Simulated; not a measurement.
# C2H5BSe: vertical energies of changing the electron count

What does it cost to change the electron count of C2H5BSe? Wanted for C2H5BSe: vertical energies of changing the electron count.

Computed with an electronic-structure code, driven from Python. Level of theory: PBE/def2-SVPD.

### Step 1. Starting point

Bond lengths: C1–C2 1.270 Å, C2–B3 1.560 Å, B3–Se4 2.110 Å, C1–H5 1.118 Å, C1–H6 1.146 Å, C2–H7 1.110 Å, B3–H8 1.126 Å, Se4–H9 1.482 Å. Angles: C1–C2–B3 119.7°, C1–C2–H7 121.1°, B3–C2–H7 119.2°, C2–C1–H5 124.7°, C2–C1–H6 121.5°, H5–C1–H6 113.7°, C2–B3–Se4 117.9°, C2–B3–H8 123.7°, Se4–B3–H8 118.3°, B3–Se4–H9 89.0°.

No structure file is read: the coordinates are typed or built in the script.

### Step 2. The script

Contents of c2h5bse_ip.py:

```python
"""Removing and adding an electron on C2H5BSe at fixed geometry."""

import logging
import sys

import dft as az
from ase import Atoms

logging.basicConfig(stream=sys.stdout, format="%(levelname)s:%(name)s:%(message)s")
log = logging.getLogger("c2h5bse")
log.setLevel(logging.INFO)


def energy_of(molecule, charge=0, unpaired=0):
    calc = (
        molecule.calculation()
        .basis(gaussian="def2-SVPD")
        .functional("pbe")
    )
    if charge:
        calc = calc.charge(charge)
    if unpaired:
        calc = calc.spin("collinear", total=unpaired)
    report = calc.run(threads=1, backend="cpu").report
    if report["published_state_doubts"]:
        print("  doubts:", report["published_state_doubts"])
    return report["free_energy_ev"]


def main() -> None:
    atoms = Atoms(["C", "C", "B", "Se", "H", "H", "H", "H", "H"], positions=[
        (-1.3436, 0.8829, 0.2801),
        (-0.1631, 0.4473, 0.4495),
        (0.2781, -0.8791, -0.2439),
        (2.2555, -1.5464, 0.0684),
        (-2.1111, 0.4028, -0.376),
        (-1.6906, 1.8681, 0.7507),
        (0.5643, 0.9936, 1.0863),
        (-0.3848, -1.4746, -0.9329),
        (2.6839, -0.7409, -1.0995),
    ])
    mol = az.Crystal.molecule_from_ase(atoms)

    # total-energy differences at one geometry
    parent = energy_of(mol, 0, 0)
    cation = energy_of(mol, 1, 1)
    log.info(f"E(N)   = {parent:.5f} eV")
    log.info(f"E(N-1) = {cation:.5f} eV  (1 unpaired)")
    log.info(f"vertical ionisation energy {cation - parent:.3f} eV")
    anion = energy_of(mol, -1, 1)
    log.info(f"E(N+1) = {anion:.5f} eV  (1 unpaired)")
    log.info(f"vertical electron affinity {parent - anion:.3f} eV" + ("" if anion < parent else " (unbound in this basis)"))
    log.info(f"fundamental gap IP - EA = {cation + anion - 2 * parent:.3f} eV")


if __name__ == "__main__":
    main()
```

### Step 3. What the engine is handed

The engine receives this input (first run):

```yaml
crystal:
  periodic: [false, false, false]
  atoms:
    - { symbol: C, position_ang: [-1.3436, 0.8829, 0.2801] }
    - { symbol: C, position_ang: [-0.1631, 0.4473, 0.4495] }
    - { symbol: B, position_ang: [0.2781, -0.8791, -0.2439] }
    - { symbol: Se, position_ang: [2.2555, -1.5464, 0.0684] }
    - { symbol: H, position_ang: [-2.1111, 0.4028, -0.376] }
    - { symbol: H, position_ang: [-1.6906, 1.8681, 0.7507] }
    - { symbol: H, position_ang: [0.5643, 0.9936, 1.0863] }
    - { symbol: H, position_ang: [-0.3848, -1.4746, -0.9329] }
    - { symbol: H, position_ang: [2.6839, -0.7409, -1.0995] }
basis:
  gaussian:
    orbitals: def2-SVPD
hamiltonian:
  xc: pbe
```

### Step 4. The run

Run with:

```bash
$ python c2h5bse_ip.py
```

The program printed:

```text
INFO:c2h5bse:E(N)   = -68156.39997 eV
INFO:c2h5bse:E(N-1) = -68147.85051 eV  (1 unpaired)
INFO:c2h5bse:vertical ionisation energy 8.549 eV
INFO:c2h5bse:E(N+1) = -68157.19594 eV  (1 unpaired)
INFO:c2h5bse:vertical electron affinity 0.796 eV
INFO:c2h5bse:fundamental gap IP - EA = 7.753 eV
```

It took 24 s on 1 thread of Arm Neoverse V1, shared host; peak memory 0.31 GiB.

### Step 5. Inputs of later runs

The engine's inputs for the other runs:

Run 2, against run 1:

```diff
@@ -17,0 +18,4 @@
+magnetization:
+  spin_polarized: true
+  initial_magnetization: 1.0
+total_charge: 1.0
```

Run 3, against run 1:

```diff
@@ -17,0 +18,4 @@
+magnetization:
+  spin_polarized: true
+  initial_magnetization: 1.0
+total_charge: -1.0
```

### Step 6. The runs side by side

One row for each of the 3 runs:

| run | system | unpaired or total moment | energy (eV) | <S²> | SCF cycles | CPU time (s) |
| --- | --- | --- | --- | --- | --- | --- |
| 1 | C2H5BSe | not set | -68156.4000 | 0.00 | 18 | 4.1 |
| 2 | C2H5BSe, charge +1 | 1 | -68147.8505 | 0.75 | 31 | 9.3 |
| 3 | C2H5BSe, charge -1 | 1 | -68157.1959 | 0.76 | 29 | 9.5 |

Totals carry meaning only in balanced differences at one level of theory.

### Step 7. Summary of results

```
                  quantity     value
vertical ionisation energy  8.549 eV
vertical electron affinity  0.796 eV
             runs compared         3
```

The ionisation energy is a difference of two total energies at the neutral geometry. The anion lies below the neutral molecule at this geometry. At this unrelaxed geometry removing an electron costs 8.55 eV and adding one releases 0.80 eV. The geometry is a force-field or estimated start, not a minimum of this method, and the basis set is short of its limit. All parts are taken at fixed geometry, without zero-point energy. At an unrelaxed start these energies can be a whole eV from those at the minimum, and a small affinity can change sign.
